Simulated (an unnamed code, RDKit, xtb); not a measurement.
# GaSi2H4O: from the formula to a structure, part 2 of 2

Only the formula GaSi2H4O is given (odd number of electrons). Aim: find the structure of lowest free energy at 298.15 K, then its properties.

xtb, the unnamed code and PySCF; isolated molecules. Earlier steps stand in the parts before.

## Step 10: c513a at MP2/def2-TZVPP

Contents of input.yaml:

```yaml
crystal:
  periodic: [false, false, false]
  atoms:
    - {symbol: Ga, position_ang: [0.139220, -3.230247, 1.447292]}
    - {symbol: O, position_ang: [-0.036890, -1.666009, 0.502240]}
    - {symbol: Si, position_ang: [-0.164134, -0.226588, -0.295383]}
    - {symbol: Si, position_ang: [-0.830594, 1.452700, 1.187172]}
    - {symbol: H, position_ang: [1.147036, 0.184287, -0.888238]}
    - {symbol: H, position_ang: [-1.145651, -0.352865, -1.420746]}
    - {symbol: H, position_ang: [-0.784494, 2.840296, 0.626877]}
    - {symbol: H, position_ang: [-2.155467, 1.230678, 1.847500]}
basis:
  gaussian:
    orbitals: def2-TZVPP
magnetization:
  spin_polarized: true
  initial_magnetization: 1
correlation:
  method: mp2
  frozen_orbitals: {O: 1, Si: 5, Ga: 9, H: 0}
```

Command:

```bash
$ dft run input.yaml --threads 2 --pin off --max-ram 4350MiB --events-out events.jsonl --progress --plain --runs-dir runs
```

The program printed, shortened:

```text
Warning: RAYON_NUM_THREADS=2 ignored (pool sized by the plan → 2); use --threads N
Functional definition: HF
  name "HF"
[...]
1311 factors; integrals over basis functions are off by at most 8.4e-4 eV
[...]
mean field -70162.17141700 eV, -2578.4122419468 hartree, gradient 1.4e-6 eV, S^2 0.760554; 4 other end points of the search recorded, 0 dependent functions left out
20 core orbitals not correlated: weight in the atoms' cores, before any rotation towards them, 1.000 or more for the frozen orbitals, at most 0.000 for the correlated occupied ones
reference -70162.17141700 eV, -2578.4122419468 hartree; 16, 15 occupied and 183, 184 virtual orbitals, 1311 factors
second order -17.93606194 eV of doubles, -0.00000000 eV of singles
Total energy: -70180.10747893 eV, -2579.0713800655 hartree
```

Wall time 23 s (2 threads of Arm Neoverse V2, shared host); peak memory 0.66 GiB.

## Step 11: c773a at CCSD(T)/def2-SVP

Contents of input.yaml:

```yaml
crystal:
  periodic: [false, false, false]
  atoms:
    - {symbol: Ga, position_ang: [1.298483, -1.827867, -1.273668]}
    - {symbol: O, position_ang: [0.988671, -0.743153, 0.181244]}
    - {symbol: Si, position_ang: [-0.536756, 2.087512, 1.038382]}
    - {symbol: Si, position_ang: [0.737037, 0.183649, 1.528972]}
    - {symbol: H, position_ang: [0.091107, 2.970003, 0.002642]}
    - {symbol: H, position_ang: [-0.724330, 2.890568, 2.286096]}
    - {symbol: H, position_ang: [2.053891, 0.553530, 2.154513]}
    - {symbol: H, position_ang: [-1.882665, 1.679188, 0.532316]}
basis:
  gaussian:
    orbitals: def2-SVP
magnetization:
  spin_polarized: true
  initial_magnetization: 1
correlation:
  method: ccsd_t
  frozen_orbitals: {O: 1, Si: 5, Ga: 9, H: 0}
scf:
  omitted_lower_state_checks: [cluster_reference]
```

Command:

```bash
$ dft run input.yaml --threads 2 --pin off --max-ram 4350MiB --events-out events.jsonl --progress --plain --runs-dir runs
```

The program printed, shortened:

```text
Warning: RAYON_NUM_THREADS=2 ignored (pool sized by the plan → 2); use --threads N
[... 2 set-up lines as earlier in the session ...]
[...]
986 factors; integrals over basis functions are off by at most 1.2e-3 eV
[...]
mean field -70147.00009665 eV, -2577.8547062076 hartree, gradient 2.1e-6 eV, S^2 0.756817; 2 other end points of the search recorded, 0 dependent functions left out
20 core orbitals not correlated: weight in the atoms' cores, before any rotation towards them, 1.000 or more for the frozen orbitals, at most 0.000 for the correlated occupied ones
reference -70147.00009665 eV, -2577.8547062076 hartree; 16, 15 occupied and 66, 67 virtual orbitals, 986 factors
second order -15.07399224 eV of doubles, -0.00000000 eV of singles
cycle   1  -15.23495384 eV  change   -1.6e-1 eV  update   1.3e-1
[...]
cycle  11  -16.03372841 eV  change   -1.3e-5 eV  update   2.4e-5
perturbative correction -0.50030394 eV, -0.0183858307 hartree
Total energy: -70163.53412900 eV, -2578.4623206892 hartree
Checks for a lower state left out: cluster_reference
```

Run time: 19 s. Hardware: 2 threads of Arm Neoverse V2, shared host; peak memory 0.73 GiB.

## Step 12: Free energies and the winner

Energies in kcal/mol from c513a; G adds the thermal terms to the CCSD(T)/def2-SVP + MP2/def2-TZVPP - MP2/def2-SVP energy. The columns left of the relaxed level are at the tight-binding geometries.

```csv
label,SMILES,spin,GFN2-xTB,HF/STO-3G,r2SCAN-D4/def2-SVP,PBE0-D3(BJ)/pcseg-1,HF/def2-SVP,MP2/def2-SVP,CCSD(T)/def2-SVP + MP2/def2-TZVPP - MP2/def2-SVP,G,share at equilibrium,T1
c513a,[SiH2][SiH2][O][Ga],doublet,0.0,0.0,0.0,0.0,0.0,0.0,0.0,0.0,89.1 %,0.016
c773a,[SiH3][SiH][O][Ga],doublet,-0.1,-5.2,0.2,0.2,2.6,1.6,1.0,1.2,10.9 %,0.017
c819a,O1[SiH2][Ga][SiH2]1,doublet,21.3,-5.0,15.2,3.5,12.1,6.8,2.7,6.3,< 0.1 %,0.017
```

Lowest found: c513a, `[SiH2][SiH2][O][Ga]`, a doublet of point group C1. Bond lengths: Ga1–O2 1.836 Å, O2–Si3 1.651 Å, Si3–Si4 2.337 Å, Si3–H5 1.496 Å, Si3–H6 1.499 Å, Si4–H7 1.497 Å, Si4–H8 1.497 Å. Angles: Ga1–O2–Si3 177.6°, O2–Si3–Si4 110.0°, O2–Si3–H5 111.3°, O2–Si3–H6 109.9°, Si4–Si3–H5 107.7°, Si4–Si3–H6 110.5°, Si3–Si4–H7 114.8°, Si3–Si4–H8 115.2°, H5–Si3–H6 107.4°, H7–Si4–H8 109.3°.

```xyz
8

Ga    0.1392   -3.2302    1.4473
O    -0.0369   -1.6660    0.5022
Si   -0.1641   -0.2266   -0.2954
Si   -0.8306    1.4527    1.1872
H     1.1470    0.1843   -0.8882
H    -1.1457   -0.3529   -1.4207
H    -0.7845    2.8403    0.6269
H    -2.1555    1.2307    1.8475
```

## Step 13: Density, orbitals and dipole (PBE0/def2-TZVPD)

Contents of input.yaml:

```yaml
crystal:
  periodic: [false, false, false]
  atoms:
    - {symbol: Ga, position_ang: [0.139220, -3.230247, 1.447292]}
    - {symbol: O, position_ang: [-0.036890, -1.666009, 0.502240]}
    - {symbol: Si, position_ang: [-0.164134, -0.226588, -0.295383]}
    - {symbol: Si, position_ang: [-0.830594, 1.452700, 1.187172]}
    - {symbol: H, position_ang: [1.147036, 0.184287, -0.888238]}
    - {symbol: H, position_ang: [-1.145651, -0.352865, -1.420746]}
    - {symbol: H, position_ang: [-0.784494, 2.840296, 0.626877]}
    - {symbol: H, position_ang: [-2.155467, 1.230678, 1.847500]}
basis:
  gaussian:
    orbitals: def2-TZVPD
magnetization:
  spin_polarized: true
  initial_magnetization: 1
hamiltonian:
  xc: pbe0
output:
  forces: true
  orbitals: {seedname: orbitals}
```

Command:

```bash
$ dft run input.yaml --threads 2 --pin off --max-ram 4350MiB --events-out events.jsonl --progress --plain --runs-dir runs
```

The program printed, shortened:

```text
Warning: RAYON_NUM_THREADS=2 ignored (pool sized by the plan → 2); use --threads N
[... 2 set-up lines as earlier in the session ...]
[...]
1404 factors; their error is unknown
[...]
mean field -70231.78986835 eV, -2580.9706728449 hartree, gradient 1.1e-5 eV, S^2 0.755005; 0 other end points of the search recorded, 0 dependent functions left out
[...]
reference -70231.78991018 eV, -2580.9706743822 hartree; 36, 35 occupied and 180, 181 virtual orbitals, 1404 factors
Total energy: -70231.78991018 eV, -2580.9706743822 hartree
Atom 0 at     0.139220    -3.230247     1.447292 Å, force    -0.045612     0.419522    -0.256441 eV/Å
Atom 1 at    -0.036890    -1.666009     0.502240 Å, force    -0.003596     0.226539    -0.125339 eV/Å
Atom 2 at    -0.164134    -0.226588    -0.295383 Å, force     0.061009    -0.621566     0.293477 eV/Å
Atom 3 at    -0.830594     1.452700     1.187172 Å, force    -0.067553     0.076412    -0.014810 eV/Å
Atom 4 at     1.147036     0.184287    -0.888238 Å, force    -0.079387    -0.031655     0.035119 eV/Å
Atom 5 at    -1.145651    -0.352865    -1.420746 Å, force     0.064940    -0.003858     0.061672 eV/Å
Atom 6 at    -0.784494     2.840296     0.626877 Å, force    -0.008550    -0.088413     0.046162 eV/Å
Atom 7 at    -2.155467     1.230678     1.847500 Å, force     0.078748     0.023019    -0.039840 eV/Å
Dipole moment:     0.061266    -0.375884     0.129757 e Å
```

Wall time 12 s (2 threads of Arm Neoverse V2, shared host); peak memory 0.87 GiB.

## Step 14: Frequencies after a tight-binding relaxation (GFN2-xTB)

Contents of start.xyz:

```xyz
8
c513a
Ga     0.139220    -3.230247     1.447292
O     -0.036890    -1.666009     0.502240
Si    -0.164134    -0.226588    -0.295383
Si    -0.830594     1.452700     1.187172
H      1.147036     0.184287    -0.888238
H     -1.145651    -0.352865    -1.420746
H     -0.784494     2.840296     0.626877
H     -2.155467     1.230678     1.847500
```

Command:

```bash
$ xtb start.xyz --gfn 2 --ohess tight --uhf 1
```

The program printed, shortened:

```text
* xtb version 6.7.1
[...]
          :  # basis functions                  38          :
[...]
          :  # electrons                        21          :
[...]
          :  Hamiltonian                  GFN2-xTB          :
[...]
          :  net charge                          0          :
          :  unpaired electrons                  1          :
[...]
   *** convergence criteria satisfied after 13 iterations ***
[...]
   *** GEOMETRY OPTIMIZATION CONVERGED AFTER 16 ITERATIONS ***
[...]
   *** convergence criteria satisfied after 3 iterations ***
[...]
         ::                     SUMMARY                     ::
         :::::::::::::::::::::::::::::::::::::::::::::::::::::
         :: total energy             -10.829242269336 Eh    ::
         :: gradient norm              0.000573336274 Eh/a0 ::
         :: HOMO-LUMO gap              2.389215402155 eV    ::
         ::.................................................::
         :: SCC energy               -10.888240814906 Eh    ::
         :: -> isotropic ES            0.053960043089 Eh    ::
         :: -> anisotropic ES         -0.000737355179 Eh    ::
         :: -> anisotropic XC         -0.000764887376 Eh    ::
         :: -> dispersion             -0.006733752625 Eh    ::
         :: repulsion energy           0.058998545570 Eh    ::
         :: add. restraining           0.000000000000 Eh    ::
         :: total charge               0.000000000000 e     ::
         :::::::::::::::::::::::::::::::::::::::::::::::::::::
[...]
        11        1.0000           -0.2672758              -7.2729 (HOMO)
        12                         -0.1794735              -4.8837 (LUMO)
[...]
     #   Z          covCN         q      C6AA      α(0)
     1  31          0.777     0.325   322.073    45.907
     2   8          1.525    -0.551    24.126     6.625
     3  14          3.574     0.434   100.179    19.249
     4  14          2.785     0.269   184.928    29.857
     5   1          0.915    -0.136     6.997     4.137
     6   1          0.914    -0.117     6.219     3.901
     7   1          0.916    -0.128     6.650     4.033
     8   1          0.915    -0.096     5.438     3.647
[...]
          | TOTAL ENERGY              -10.829242269349 Eh   |
          | TOTAL ENTHALPY            -10.786678217185 Eh   |
          | TOTAL FREE ENERGY         -10.828154291888 Eh   |
          | GRADIENT NORM               0.000573445171 Eh/α |
[...]
```

## Step 15: The cation at the same geometry (PBE0/def2-TZVPD)

Contents of input.yaml:

```yaml
crystal:
  periodic: [false, false, false]
  atoms:
    - symbol: Ga
      position_ang: [0.139220, -3.230247, 1.447292]
    - symbol: O
      position_ang: [-0.036890, -1.666009, 0.502240]
    - symbol: Si
      position_ang: [-0.164134, -0.226588, -0.295383]
    - symbol: Si
      position_ang: [-0.830594, 1.452700, 1.187172]
    - symbol: H
      position_ang: [1.147036, 0.184287, -0.888238]
    - symbol: H
      position_ang: [-1.145651, -0.352865, -1.420746]
    - symbol: H
      position_ang: [-0.784494, 2.840296, 0.626877]
    - symbol: H
      position_ang: [-2.155467, 1.230678, 1.847500]
basis:
  gaussian:
    orbitals: def2-TZVPD
total_charge: 1
hamiltonian:
  xc: {name: PBE0}
```

Command:

```bash
$ dft run input.yaml --threads 2 --pin off --max-ram 4350MiB --events-out events.jsonl --progress --plain --runs-dir runs
```

The program printed:

```text
Warning: RAYON_NUM_THREADS=2 ignored (pool sized by the plan → 2); use --threads N
[... 2 set-up lines as earlier in the session ...]
  parameter a = 0.25
  parameter kappa = 0.804
  parameter beta = 0.06672455060314922
  exchange = (1 - a)*pbe_x(kappa = kappa, mu = beta*pi^2/3) + a*exact_x
  correlation = pbe_c(beta = beta)
1404 factors; their error is unknown
mean field evaluation 1: about -70206.5913 eV, gradient 9.7e1 eV
mean field evaluation 2: about -70020.7170 eV, gradient 2.2e2 eV
mean field evaluation 4: about -70217.1414 eV, gradient 3.9e1 eV
mean field evaluation 8: about -70223.6688 eV, gradient 2.6e-1 eV
mean field evaluation 16: about -70223.8497 eV, gradient 1.8e-3 eV
mean field evaluation 32: about -70222.4251 eV, gradient 8.0e0 eV
mean field -70223.84970218 eV, -2580.6788771201 hartree, gradient 5.0e-5 eV, S^2 0.000000; 3 other end points of the search recorded, 0 dependent functions left out
reference -70223.84974268 eV, -2580.6788786085 hartree; 35, 35 occupied and 181, 181 virtual orbitals, 1404 factors
Total energy: -70223.84974268 eV, -2580.6788786085 hartree
```

Run time: 7.8 s. Hardware: 2 threads of Arm Neoverse V2, shared host.

Difference from the parent: 7.94 eV. Only this spin of the product was run; a higher spin can lie lower.

## Step 16: The anion at the same geometry (PBE0/def2-TZVPD)

input.yaml: that of step 15 with these lines changed.

```diff
@@ -22,4 +22,6 @@
     orbitals: def2-TZVPD
-total_charge: 1
+total_charge: -1
 hamiltonian:
   xc: {name: PBE0}
+scf:
+  lower_state_search: off
```

Command:

```bash
$ dft run input.yaml --threads 2 --pin off --max-ram 4350MiB --events-out events.jsonl --progress --plain --runs-dir runs
```

The program printed, shortened:

```text
Warning: RAYON_NUM_THREADS=2 ignored (pool sized by the plan → 2); use --threads N
[... 2 set-up lines as earlier in the session ...]
[...]
1404 factors; their error is unknown
[...]
mean field -70232.69564432 eV, -2581.0039594977 hartree, gradient 8.4e-6 eV, S^2 0.000000; 0 other end points of the search recorded, 0 dependent functions left out
reference -70232.69568759 eV, -2581.0039610880 hartree; 36, 36 occupied and 180, 180 virtual orbitals, 1404 factors
Total energy: -70232.69568759 eV, -2581.0039610880 hartree
Checks for a lower state left out: stability, starts, cluster_reference, orbital_swaps, neighbouring_geometries, increment
```

Wall time 3.6 s (2 threads of Arm Neoverse V2, shared host).

Parent less the species with the added electron: 0.91 eV.

## Step 17: The quartet at the same geometry (PBE0/def2-TZVPD)

Contents of input.yaml:

```yaml
crystal:
  periodic: [false, false, false]
  atoms:
    - {symbol: Ga, position_ang: [0.139220, -3.230247, 1.447292]}
    - {symbol: O, position_ang: [-0.036890, -1.666009, 0.502240]}
    - {symbol: Si, position_ang: [-0.164134, -0.226588, -0.295383]}
    - {symbol: Si, position_ang: [-0.830594, 1.452700, 1.187172]}
    - {symbol: H, position_ang: [1.147036, 0.184287, -0.888238]}
    - {symbol: H, position_ang: [-1.145651, -0.352865, -1.420746]}
    - {symbol: H, position_ang: [-0.784494, 2.840296, 0.626877]}
    - {symbol: H, position_ang: [-2.155467, 1.230678, 1.847500]}
basis:
  gaussian: {orbitals: def2-TZVPD}
magnetization: {spin_polarized: true, initial_magnetization: 3}
hamiltonian: {xc: {name: PBE0}}
```

Command:

```bash
$ dft run input.yaml --threads 2 --pin off --max-ram 4350MiB --events-out events.jsonl --progress --plain --runs-dir runs
```

The program printed, shortened:

```text
Warning: RAYON_NUM_THREADS=2 ignored (pool sized by the plan → 2); use --threads N
[... 7 set-up lines as earlier in the session ...]
1404 factors; their error is unknown
mean field evaluation 1: about -70213.8255 eV, gradient 4.9e1 eV
mean field evaluation 2: about -70037.7067 eV, gradient 1.6e2 eV
mean field evaluation 4: about -70220.1873 eV, gradient 2.9e1 eV
mean field evaluation 8: about -70227.7531 eV, gradient 8.6e-1 eV
mean field evaluation 16: about -70227.9472 eV, gradient 5.2e-3 eV
mean field evaluation 32: about -70227.9498 eV, gradient 1.0e-4 eV
mean field evaluation 64: about -70227.9467 eV, gradient 9.3e-3 eV
mean field -70227.94981895 eV, -2580.8295536323 hartree, gradient 1.9e-6 eV, S^2 3.757846; 5 other end points of the search recorded, 0 dependent functions left out
reference -70227.94986094 eV, -2580.8295551753 hartree; 37, 34 occupied and 179, 182 virtual orbitals, 1404 factors
Total energy: -70227.94986094 eV, -2580.8295551753 hartree
```

It took 76 s on 2 threads of Arm Neoverse V2, shared host; peak memory 1.3 GiB.

It lies 3.84 eV above the doublet.

## Step 18: Outcome

What follows sums up all 2 parts.

| quantity | value |
| --- | --- |
| lowest structure found | [SiH2][SiH2][O][Ga], doublet, C1 |
| next finalist | [SiH3][SiH][O][Ga], doublet, 1.2 kcal/mol higher in G |
| share at equilibrium, among the finalists | 89.1 % |
| funnel | 101 starts, 39 minima at GFN2-xTB, 14 screening runs, 6 relaxed, 3 ranked |
| harmonic wavenumbers, lowest and highest (PBE0-D3(BJ)/pcseg-1) | 30 and 2233 cm⁻¹ |
| rotational constants, same geometry | 0.2512, 0.02963, 0.02687 cm⁻¹ |
| dipole moment (PBE0/def2-TZVPD) | 1.93 D |
| HOMO energy (highest over α and β) (PBE0/def2-TZVPD) | -5.92 eV |
| LUMO energy (lowest over α and β) (PBE0/def2-TZVPD) | -2.43 eV |
| vertical ionisation energy (to the singlet cation) | 7.94 eV |
| vertical electron affinity | 0.91 eV |
| vertical quartet less doublet | +3.84 eV |

What this shows: `[SiH2][SiH2][O][Ga]` comes out lowest. Its margin of 1.2 kcal/mol is inside the likely error of CCSD(T)/def2-SVP + MP2/def2-TZVPP - MP2/def2-SVP with harmonic terms (about 1.5 kcal/mol), so the order of the first two is not settled. r2SCAN-D4/def2-SVP, PBE0-D3(BJ)/pcseg-1, HF/def2-SVP and MP2/def2-SVP already put its bonding pattern lowest among the structures in one piece; GFN2-xTB favours the doublet [SiH3][SiH][O][Ga]; HF/STO-3G favours the doublet [SiH3][SiH][O][Ga] (c188a, not a finalist). Lowest found is not proven lowest: the search is finite, and each finalist counts with one conformer. Patterns outside the rules of the enumeration were met only by chance.
